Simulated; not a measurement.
Run this with the program's Python interface and show what comes out.

Contents of `ch7clsi3.xyz`:
```text
12

C    -0.92690   -0.99610    1.39530
Si    0.47590   -0.42690    0.44930
Cl    2.21760   -1.16110    1.07970
Si    0.56350    1.66710   -0.35650
Si    0.24780   -0.15160   -1.76750
H    -1.09690   -2.02370    1.36430
H    -0.88320   -0.65640    2.44080
H    -1.86780   -0.50720    0.98890
H    -0.74870    2.48060   -0.15440
H     1.79170    2.36700   -0.48450
H    -1.13340   -0.27570   -2.30080
H     1.43740   -0.37140   -2.62060
```

The script, `opt_ch7clsi3.py`:
```python
# -*- coding: utf-8 -*-
"""Minimum-energy structure of CH7ClSi3."""

import itertools
import warnings

import dft as az
from ase.data import atomic_numbers, covalent_radii
import numpy as np

BASIS_SET = "def2-SVP"
FUNCTIONAL = "PBE"

warnings.simplefilter("ignore", az.DeckWarning)

ch7clsi3 = az.Crystal.molecule_from_extxyz("ch7clsi3.xyz")

job = (
    ch7clsi3.calculation()
    .basis(gaussian=BASIS_SET)
    .functional(FUNCTIONAL)
)
symbols = [site.symbol for site in ch7clsi3.cartesian_sites]
start = np.array([site.position_ang for site in ch7clsi3.cartesian_sites], dtype=float)
def progress(event):
    if event["event"] == "relax_step":
        row = event["data"]
        print(f"step {row['step']:3d}  E = {row['lagrangian_ev']:.6f} eV  largest force component {row['allowed_force_max_ev_ang']:.4f} eV/A")


summary = job.relax(force_tolerance=0.005).session().plan().execute(on_event=progress).report
end = np.array(summary["positions_ang"])

for key in ("converged", "free_energy_ev", "reference_energy_ev", "n_frozen", "n_occupied", "n_virtual"):
    print(f"{key:22s} {summary[key]}")

# pairs closer than 1.2 times the sum of covalent radii, before or after
radius = [covalent_radii[atomic_numbers[s]] for s in symbols]
span = lambda where, i, j: np.linalg.norm(where[i] - where[j])
bonded = [(i, j) for i, j in itertools.combinations(range(len(symbols)), 2) if min(span(start, i, j), span(end, i, j)) < 1.2 * (radius[i] + radius[j])]
print("pair        before    after (A)")
for i, j in bonded:
    print(f"{symbols[i]}{i}-{symbols[j]}{j}".ljust(10), f"{span(start, i, j):8.4f} {span(end, i, j):8.4f}")

charges = summary["charge_distribution"]
print("dipole moment", round(4.803205 * float(np.linalg.norm(charges["dipole_moment_e_ang"])), 3), "D")
print("Mulliken:", [(s, round(q, 3)) for s, q in zip(symbols, charges["mulliken_charges_e"])])
with open("ch7clsi3_opt.xyz", "w") as handle:
    handle.write(f"{len(symbols)}\nrelaxed CH7ClSi3\n")
    handle.writelines(f"{s:2s} {x:11.6f} {y:11.6f} {z:11.6f}\n" for s, (x, y, z) in zip(symbols, end))
```

`python opt_ch7clsi3.py` gives:
```text
step   1  E = -37275.366416 eV  largest force component 2.5669 eV/A
step   2  E = -37275.897651 eV  largest force component 1.0770 eV/A
step   3  E = -37275.955187 eV  largest force component 0.3647 eV/A
step   4  E = -37275.952767 eV  largest force component 0.1874 eV/A
step   5  E = -37275.964233 eV  largest force component 0.0293 eV/A
step   6  E = -37275.964400 eV  largest force component 0.0335 eV/A
step   7  E = -37275.964617 eV  largest force component 0.0063 eV/A
step   8  E = -37275.964646 eV  largest force component 0.0024 eV/A
converged              True
free_energy_ev         -37275.96468732323
reference_energy_ev    -37275.96468732323
n_frozen               0
n_occupied             [36, 36]
n_virtual              [85, 85]
pair        before    after (A)
C0-Si1       1.7851   1.8853
C0-H5        1.0420   1.1084
C0-H6        1.1002   1.1085
C0-H7        1.1356   1.1089
Si1-Cl2      1.9925   2.0981
Si1-Si3      2.2454   2.3476
Si1-Si4      2.2454   2.3474
Si3-Si4      2.3234   2.3751
Si3-H8       1.5571   1.5056
Si3-H9       1.4194   1.5030
Si4-H10      1.4858   1.5056
Si4-H11      1.4803   1.5030
dipole moment 1.678 D
Mulliken: [('C', -0.239), ('Si', 0.241), ('Cl', -0.221), ('Si', 0.005), ('Si', 0.005), ('H', 0.084), ('H', 0.084), ('H', 0.073), ('H', -0.014), ('H', -0.002), ('H', -0.014), ('H', -0.002)]
```

File `ch7clsi3_opt.xyz` afterwards:
```text
12
relaxed CH7ClSi3
C    -1.007237   -1.027945    1.497972
Si    0.446140   -0.426606    0.458503
Cl    2.255305   -1.232224    1.151365
Si    0.516996    1.756377   -0.402228
Si    0.253919   -0.101472   -1.858351
H    -1.084494   -2.132613    1.448982
H    -0.875381   -0.722979    2.555462
H    -1.949915   -0.587218    1.114864
H    -0.653886    2.676661   -0.180837
H     1.825170    2.493743   -0.464629
H    -1.070239   -0.316415   -2.541798
H     1.420622   -0.434708   -2.745306
```

Total energies depend on the basis set; only differences at equal settings carry meaning. The end point is the stationary point reached from this start; no frequency run checks that it is a minimum, and the basis set is modest. Timing: 45 s on 1 thread of Arm Neoverse V1, on a shared host, peak memory 0.24 GiB.
